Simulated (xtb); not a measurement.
# GFN2-xTB run of GeNH4 (SMILES [NH][GeH3])

Aim: the vertical electron affinity of GeNH4 at GFN2-xTB, from 2 runs. 

Program for the calculation: xtb 6.7.1.

### 1 Starting point

GeNH4: 6 atoms, total charge 0, spin state doublet. SMILES: `[NH][GeH3]`. The shape was relaxed beforehand at GFN2-xTB.

Bond lengths: N1–Ge2 1.750 Å, N1–H3 1.008 Å, Ge2–H4 1.487 Å, Ge2–H5 1.509 Å, Ge2–H6 1.509 Å. Angles: N1–Ge2–H4 107.5°, N1–Ge2–H5 111.5°, N1–Ge2–H6 112.4°, Ge2–N1–H3 124.4°, H4–Ge2–H5 109.7°, H4–Ge2–H6 110.1°, H5–Ge2–H6 105.7°.

### 2 Energy and forces at GFN2-xTB

File start.xyz:

```xyz
6
GeH4N
N      0.44288    -1.19051     0.45997
Ge    -0.24388     0.25295    -0.25321
H      1.17062    -1.18965     1.15717
H     -1.31778    -0.17742    -1.18785
H      0.79663     1.04638    -1.00513
H     -0.80648     1.19426     0.78285
```

Run with:

```
$ xtb start.xyz --uhf 1 --json --grad --parallel 1 | tee out.txt
```

The log of the run, cut to the lines that bear on the results:

```text
* xtb version 6.7.1
[...]
          :  # basis functions                  18          :
[...]
          :  # electrons                        13          :
[...]
          :  Hamiltonian                  GFN2-xTB          :
[...]
          :  net charge                          0          :
          :  unpaired electrons                  1          :
[...]
   *** convergence criteria satisfied after 15 iterations ***
[...]
         ::                     SUMMARY                     ::
         :::::::::::::::::::::::::::::::::::::::::::::::::::::
         :: total energy              -6.784668233729 Eh    ::
         :: gradient norm              0.000965107818 Eh/a0 ::
         :: HOMO-LUMO gap              8.154493004284 eV    ::
         ::.................................................::
         :: SCC energy                -6.834697163030 Eh    ::
         :: -> isotropic ES            0.005956472965 Eh    ::
         :: -> anisotropic ES          0.001153674549 Eh    ::
         :: -> anisotropic XC          0.004781461988 Eh    ::
         :: -> dispersion             -0.001911412113 Eh    ::
         :: repulsion energy           0.050028929301 Eh    ::
         :: add. restraining           0.000000000000 Eh    ::
         :: total charge              -0.000000000000 e     ::
         :::::::::::::::::::::::::::::::::::::::::::::::::::::
[...]
         7        1.2265           -0.3991699             -10.8620 (HOMO)
         8                         -0.0994978              -2.7075 (LUMO)
[...]
     #   Z          covCN         q      C6AA      α(0)
     1   7 N        1.696    -0.294    28.318     7.866
     2  32 Ge       3.648     0.130   169.466    23.386
     3   1 H        0.861     0.173     1.257     1.756
     4   1 H        0.940    -0.012     3.275     2.829
     5   1 H        0.936     0.003     3.000     2.708
     6   1 H        0.936     0.000     3.055     2.733
[...]
     #   Z sym  total        # sym  WBO       # sym  WBO       # sym  WBO
 ---------------------------------------------------------------------------
     1   7 N    2.501 --     2 Ge   1.350     3 H    0.936
     2  32 Ge   3.795 --     1 N    1.350     4 H    0.848     6 H    0.789
                             5 H    0.784
     3   1 H    0.966 --     1 N    0.936
     4   1 H    0.989 --     2 Ge   0.848
     5   1 H    0.944 --     2 Ge   0.784
     6   1 H    0.947 --     2 Ge   0.789
 ---------------------------------------------------------------------------
[...]
molecular dipole:
                 x           y           z       tot (Debye)
 q only:        0.111       0.346       0.081
   full:        0.195       0.598       0.153       1.646
molecular quadrupole (traceless):
[...]
          | TOTAL ENERGY               -6.784668233729 Eh   |
          | GRADIENT NORM               0.000965107818 Eh/α |
          | HOMO-LUMO GAP               8.154493004284 eV   |
           -------------------------------------------------
[...]
```

Standard error:

```text
normal termination of xtb
```

Wall time 0.025 s (1 thread of AMD EPYC 9R45 (Zen 5), shared host).

### 3 The singlet anion

File input.xyz:

```xyz
6

N      0.44288    -1.19051     0.45997
Ge    -0.24388     0.25295    -0.25321
H      1.17062    -1.18965     1.15717
H     -1.31778    -0.17742    -1.18785
H      0.79663     1.04638    -1.00513
H     -0.80648     1.19426     0.78285
```

Run with:

```
$ xtb input.xyz --grad -c -1 --gfn 2 --cma | tee input.out
```

The log of the run, cut to the lines that bear on the results:

```text
* xtb version 6.7.1
[...]
          :  # basis functions                  18          :
[...]
          :  # electrons                        14          :
[...]
          :  Hamiltonian                  GFN2-xTB          :
[...]
          :  net charge                         -1          :
          :  unpaired electrons                  0          :
[...]
   *** convergence criteria satisfied after 10 iterations ***
[...]
         ::                     SUMMARY                     ::
         :::::::::::::::::::::::::::::::::::::::::::::::::::::
         :: total energy              -7.030116059378 Eh    ::
         :: gradient norm              0.075610098235 Eh/a0 ::
         :: HOMO-LUMO gap              6.398875046593 eV    ::
         ::.................................................::
         :: SCC energy                -7.080144988679 Eh    ::
         :: -> isotropic ES            0.155614413190 Eh    ::
         :: -> anisotropic ES          0.005112876472 Eh    ::
         :: -> anisotropic XC          0.004531317452 Eh    ::
         :: -> dispersion             -0.003444133089 Eh    ::
         :: repulsion energy           0.050028929301 Eh    ::
         :: add. restraining           0.000000000000 Eh    ::
         :: total charge              -1.000000000000 e     ::
         :::::::::::::::::::::::::::::::::::::::::::::::::::::
[...]
         7        2.0000           -0.0773092              -2.1037 (HOMO)
         8                          0.1578452               4.2952 (LUMO)
[...]
     #   Z          covCN         q      C6AA      α(0)
     1   7 N        1.696    -0.601    37.591     9.062
     2  32 Ge       3.648     0.139   169.279    23.373
     3   1 H        0.861     0.035     2.532     2.493
     4   1 H        0.940    -0.172     8.899     4.664
     5   1 H        0.936    -0.201    10.858     5.152
     6   1 H        0.936    -0.200    10.820     5.143
[...]
molecular dipole:
                 x           y           z       tot (Debye)
 q only:       -0.855       0.373       0.011
   full:       -1.497       0.583       0.019       4.084
molecular quadrupole (traceless):
[...]
          | TOTAL ENERGY               -7.030116059378 Eh   |
          | GRADIENT NORM               0.075610098235 Eh/α |
          | HOMO-LUMO GAP               6.398875046593 eV   |
           -------------------------------------------------
[...]
```

Standard error:

```text
normal termination of xtb
```

It took 0.025 s on 1 thread of AMD EPYC 9R45 (Zen 5), shared host.

### 4 Summary of results

Level: GFN2-xTB.

```
                                         quantity         value
                      doublet GeNH4: total energy   -6.78467 Eh
                     doublet GeNH4: dipole moment        1.65 D
       doublet GeNH4: HOMO energy (partly filled)     -10.86 eV
                       doublet GeNH4: LUMO energy      -2.71 eV
                 doublet GeNH4: dispersion energy  -5.02 kJ/mol
          doublet GeNH4: largest force on an atom    0.035 eV/Å
    doublet GeNH4: mean polarisability (D4 model)    41.3 bohr³
                      singlet anion: total energy   -7.03012 Eh
                       singlet anion: HOMO energy      -2.10 eV
                       singlet anion: LUMO energy       4.30 eV
                     singlet anion: HOMO–LUMO gap       6.40 eV
                 singlet anion: dispersion energy  -9.04 kJ/mol
          singlet anion: largest force on an atom    3.250 eV/Å
    singlet anion: mean polarisability (D4 model)    49.9 bohr³
vertical electron affinity (to the singlet anion)      6.679 eV
```

In words: At fixed nuclei the extra electron is bound by 6.68 eV (154 kcal/mol). A minimal valence basis can't be trusted even for the sign of an electron affinity. No empirical shift is applied, and without it xTB methods put this difference several eV too high. Mulliken charges (doublet GeNH4) run from -0.29 on N1 to +0.17 on H3. Mulliken charges (singlet anion) run from -0.60 on N1 to +0.14 on Ge2.
